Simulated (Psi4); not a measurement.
# AlNH3OF (SMILES [NH2][Al]([OH])[F]) at HF/cc-pVDZ, part 2 of 2

Psi4 1.11. The steps go on from the part before.

**3. The distorted shape at the same level**

calc.in

```
memory 2.2 GB

molecule molecule1 {
  0 1
  N     -0.230108     1.284432    -0.529210
  Al     0.206392    -0.272368     0.153390
  O      1.708092    -0.646568     0.820590
  F     -1.265600    -1.822100     0.146500
  H     -1.133508     1.487832    -0.923510
  H      0.369292     2.089932    -0.585110
  H      2.444892    -0.043368     0.881090
  symmetry c1
  no_reorient
  no_com
}

set {
  basis cc-pVDZ
  reference rhf
  puream true
  e_convergence 1e-09
  d_convergence 1e-08
  scf_type pk
}

energy_value, wavefunction = energy("scf", return_wfn=True)
oeprop(wavefunction, "WIBERG_LOWDIN_INDICES", "DIPOLE", "MAYER_INDICES", title="SCF")
```

On the command line:

```sh
$ psi4 -n 1 calc.in calc.out
```

calc.out:

```text
Psi4 1.11 release

   => Loading Basis Set <=

    Name: CC-PVDZ
    Role: ORBITAL
    Keyword: BASIS

         ---------------------------------------------------------
                                   SCF
                              RHF Reference
                        1 Threads,   2098 MiB Core
         ---------------------------------------------------------

  ==> Geometry <==

    Molecular point group: c1
    Full point group: C1

    Geometry (in Angstrom), charge = 0, multiplicity = 1:

       Center              X                  Y                   Z               Mass
    ------------   -----------------  -----------------  -----------------  -----------------
         N           -0.230108000000     1.284432000000    -0.529210000000    14.003074004430
         AL           0.206392000000    -0.272368000000     0.153390000000    26.981538530000
         O            1.708092000000    -0.646568000000     0.820590000000    15.994914619570
         F           -1.265600000000    -1.822100000000     0.146500000000    18.998403162730
         H           -1.133508000000     1.487832000000    -0.923510000000     1.007825032230
         H            0.369292000000     2.089932000000    -0.585110000000     1.007825032230
         H            2.444892000000    -0.043368000000     0.881090000000     1.007825032230

  Running in c1 symmetry.

  Rotational constants: A =      0.18768  B =      0.14551  C =      0.08197 [cm^-1]
  Rotational constants: A =   5626.53997  B =   4362.16385  C =   2457.37904 [MHz]
  Nuclear repulsion =  148.353462166895383

  Charge       = 0
  Multiplicity = 1
  Electrons    = 40
  Nalpha       = 20
  Nbeta        = 20

  ==> Algorithm <==

  SCF Algorithm Type is PK.
  DIIS enabled.
  MOM disabled.
  Fractional occupation disabled.
  Guess Type is SAD.
  Energy threshold   = 1.00e-09
  Density threshold  = 1.00e-08
  Integral threshold = 1.00e-12

  ==> Primary Basis <==

  Basis Set: CC-PVDZ
    Blend: CC-PVDZ
    Number of shells: 35
    Number of basis functions: 75
    Number of Cartesian functions: 79
    Spherical Harmonics?: true
    Max angular momentum: 2

  ==> Integral Setup <==

  Using in-core PK algorithm.
   Calculation information:
      Number of atoms:                   7
      Number of AO shells:              35
      Number of primitives:            131
      Number of atomic orbitals:        79
      Number of basis functions:        75

      Integral cutoff                 1.00e-12
      Number of threads:                 1

  Performing in-core PK
  Using 8125350 doubles for integral storage.
  We computed 178660 shell quartets total.
  Whereas there are 198765 unique shell quartets.

  ==> DiskJK: Disk-Based J/K Matrices <==

    J tasked:                  Yes
    K tasked:                  Yes
    wK tasked:                  No
    Memory [MiB]:             1573
    Schwarz Cutoff:          1E-12

  Minimum eigenvalue in the overlap matrix is 1.6354139378E-02.
  Reciprocal condition number of the overlap matrix is 3.6203171264E-03.
    Using symmetric orthogonalization.

  ==> Pre-Iterations <==

  SCF Guess: Superposition of Atomic Densities via on-the-fly atomic UHF (no occupation information).

   -------------------------
    Irrep   Nso     Nmo
   -------------------------
     A         75      75
   -------------------------
    Total      75      75
   -------------------------

  ==> Iterations <==

                        Total Energy        Delta E     RMS |[F,P]|

   @RHF iter SAD:  -470.89742295782162   -4.70897e+02   0.00000e+00
   @RHF iter   1:  -472.29497268203204   -1.39755e+00   9.90741e-03 DIIS/ADIIS
   @RHF iter   2:  -472.44074287990975   -1.45770e-01   6.61035e-03 DIIS/ADIIS
   @RHF iter   3:  -472.52569391347060   -8.49510e-02   5.14811e-04 DIIS/ADIIS
   @RHF iter   4:  -472.52681691577135   -1.12300e-03   2.44060e-04 DIIS/ADIIS
   @RHF iter   5:  -472.52700796389104   -1.91048e-04   6.30576e-05 DIIS
   @RHF iter   6:  -472.52703061673822   -2.26528e-05   1.97069e-05 DIIS
   @RHF iter   7:  -472.52703447666426   -3.85993e-06   6.51245e-06 DIIS
   @RHF iter   8:  -472.52703478679905   -3.10135e-07   3.02408e-06 DIIS
   @RHF iter   9:  -472.52703482881799   -4.20189e-08   4.44656e-07 DIIS
   @RHF iter  10:  -472.52703483007127   -1.25328e-09   7.69373e-08 DIIS
   @RHF iter  11:  -472.52703483011896   -4.76916e-11   1.67682e-08 DIIS
   @RHF iter  12:  -472.52703483012124   -2.27374e-12   3.88498e-09 DIIS
  Energy and wave function converged.

  ==> Post-Iterations <==

    Orbital Energies [Eh]
    ---------------------

    Doubly Occupied:

       1A    -58.556908     2A    -26.178601     3A    -20.564358
       4A    -15.561155     5A     -4.961827     6A     -3.278716
       7A     -3.277993     8A     -3.275346     9A     -1.416705
      10A     -1.329846    11A     -1.137365    12A     -0.708043
      13A     -0.667479    14A     -0.615585    15A     -0.534152
      16A     -0.526002    17A     -0.518157    18A     -0.513913
      19A     -0.513322    20A     -0.430526

    Virtual:

      21A      0.077234    22A      0.111622    23A      0.164254
      24A      0.175150    25A      0.240898    26A      0.242852
      27A      0.256785    28A      0.342997    29A      0.355331
      30A      0.442913    31A      0.449748    32A      0.460685
      33A      0.516430    34A      0.532188    35A      0.739063
      36A      0.766531    37A      0.845568    38A      0.913820
      39A      0.972736    40A      1.049470    41A      1.138785
      42A      1.203389    43A      1.290641    44A      1.347809
      45A      1.391036    46A      1.479589    47A      1.496905
      48A      1.602867    49A      1.620374    50A      1.675770
      51A      1.708333    52A      1.727624    53A      1.743032
      54A      1.920101    55A      2.034757    56A      2.207228
      57A      2.309352    58A      2.362640    59A      2.420630
      60A      2.426953    61A      2.474281    62A      2.545746
      63A      2.722373    64A      2.994886    65A      3.092866
      66A      3.121275    67A      3.281411    68A      3.285202
      69A      3.346958    70A      4.051035    71A      4.114055
      72A      4.116121    73A      4.117896    74A      4.152943
      75A      4.177595

    Final Occupation by Irrep:
              A
    DOCC [    20 ]
    NA   [    20 ]
    NB   [    20 ]

  @RHF Final Energy:  -472.52703483012124

   => Energetics <=

    Nuclear Repulsion Energy =            148.3534621668953832
    One-Electron Energy =                -952.6289991942778670
    Two-Electron Energy =                 331.7485021972612458
    Total Energy =                       -472.5270348301212380

Computation Completed

Properties will be evaluated at   0.000000,   0.000000,   0.000000 [a0]

Properties computed using the SCF density matrix

 Multipole Moments:

 ------------------------------------------------------------------------------------
     Multipole            Electronic (a.u.)      Nuclear  (a.u.)        Total (a.u.)
 ------------------------------------------------------------------------------------

 L = 1.  Multiply by 2.5417464519 to convert [e a0] to [Debye]
 Dipole X            :         -8.4640754            9.5003184            1.0362430
 Dipole Y            :         25.7865401          -23.7856199            2.0009202
 Dipole Z            :        -10.7824530           10.4790794           -0.3033737
 Magnitude           :                                                    2.2736571

 ------------------------------------------------------------------------------------

	total time  =          3 seconds =       0.05 minutes

Properties will be evaluated at   0.000000,   0.000000,   0.000000 [a0]

Properties computed using the SCF density matrix

 Multipole Moments:

 ------------------------------------------------------------------------------------
     Multipole            Electronic (a.u.)      Nuclear  (a.u.)        Total (a.u.)
 ------------------------------------------------------------------------------------

 L = 1.  Multiply by 2.5417464519 to convert [e a0] to [Debye]
 Dipole X            :         -8.4640754            9.5003184            1.0362430
 Dipole Y            :         25.7865401          -23.7856199            2.0009202
 Dipole Z            :        -10.7824530           10.4790794           -0.3033737
 Magnitude           :                                                    2.2736571

 ------------------------------------------------------------------------------------

  Mayer Bond Indices:

  Irrep: 1 Size: 7 x 7

                 1                   2                   3                   4                   5

    1     0.00000000000000     1.17707481628995     0.01103156075904     0.00618558880774     0.96906207613702
    2     1.17707481628995     0.00000000000000     1.02388269945971     0.73740601314397     0.02321939127027
    3     0.01103156075904     1.02388269945971     0.00000000000000     0.00447046275251    -0.00012471485538
    4     0.00618558880774     0.73740601314397     0.00447046275251     0.00000000000000    -0.00127453254442
    5     0.96906207613702     0.02321939127027    -0.00012471485538    -0.00127453254442     0.00000000000000
    6     0.97127855257893     0.02500802423501     0.00059864868034     0.00098149080486     0.00723176633336
    7     0.00086947900037     0.03771712672900     0.97060316807552    -0.00004758009598     0.00009361088199

                 6                   7

    1     0.97127855257893     0.00086947900037
    2     0.02500802423501     0.03771712672900
    3     0.00059864868034     0.97060316807552
    4     0.00098149080486    -0.00004758009598
    5     0.00723176633336     0.00009361088199
    6     0.00000000000000     0.00009471064913
    7     0.00009471064913     0.00000000000000

  Atomic Valences:

 #  #
 Irrep: 1
      1:    3.135502073573051
      2:    3.024308071127914
      3:    2.010461824871748
      4:    0.747721442868683
      5:    0.998207597222843
      6:    1.005193193281626
      7:    1.009330515240036

  Wiberg Bond Indices using Orthogonal Lowdin Orbitals:

  Irrep: 1 Size: 7 x 7

                 1                   2                   3                   4                   5

    1     0.00000000000000     1.43623837352348     0.01711466875531     0.00976778589298     1.03834504180641
    2     1.43623837352348     0.00000000000000     1.45790539098240     0.94347454031368     0.08816017113200
    3     0.01711466875531     1.45790539098240     0.00000000000000     0.00741993272718     0.00268924212229
    4     0.00976778589298     0.94347454031368     0.00741993272718     0.00000000000000     0.00138350608090
    5     1.03834504180641     0.08816017113200     0.00268924212229     0.00138350608090     0.00000000000000
    6     1.04180783232399     0.08785332084415     0.00180325306530     0.00240768301302     0.04972512785975
    7     0.00242051631067     0.09323160327226     1.15378636009550     0.00214520155905     0.00016773077165

                 6                   7

    1     1.04180783232399     0.00242051631067
    2     0.08785332084415     0.09323160327226
    3     0.00180325306530     1.15378636009550
    4     0.00240768301302     0.00214520155905
    5     0.04972512785975     0.00016773077165
    6     0.00000000000000     0.00011528368226
    7     0.00011528368226     0.00000000000000

  Atomic Valences:

 #  #
 Irrep: 1
      1:    3.545694218612841
      2:    4.106863400067969
      3:    2.640718847747983
      4:    0.966598649586808
      5:    1.180470819773000
      6:    1.183712500788465
      7:    1.251866695691382

    Psi4 run time: 0:00:02.99
```

Run time: 4.2 s. Hardware: 1 thread of Intel Xeon Platinum 8488C (Sapphire Rapids), shared host; peak memory 0.33 GiB.

**4. Summary of results**

This closing draws on all 2 parts.

At HF/cc-pVDZ:

| quantity | value |
| --- | --- |
| first shape: total energy | -472.58994 Eh |
| first shape: dipole moment | 3.83 D |
| first shape: HOMO energy | -11.19 eV |
| first shape: LUMO energy | 2.99 eV |
| first shape: HOMO–LUMO gap | 14.18 eV |
| distorted shape: total energy | -472.52703 Eh |
| distorted shape: dipole moment | 5.78 D |
| distorted shape: HOMO energy | -11.72 eV |
| distorted shape: LUMO energy | 2.10 eV |
| distorted shape: HOMO–LUMO gap | 13.82 eV |
| energy change with the Al2–F4 bond stretched from 1.644 to 2.137 Å | 1.712 eV |

**Reading.** With the Al2–F4 bond stretched from 1.644 to 2.137 Å the energy rises by 1.71 eV (165 kJ/mol). The first shape isn't relaxed at this level, so the change isn't measured from a minimum. Mulliken charges (first shape) run from -0.58 on O3 to +1.16 on Al2.
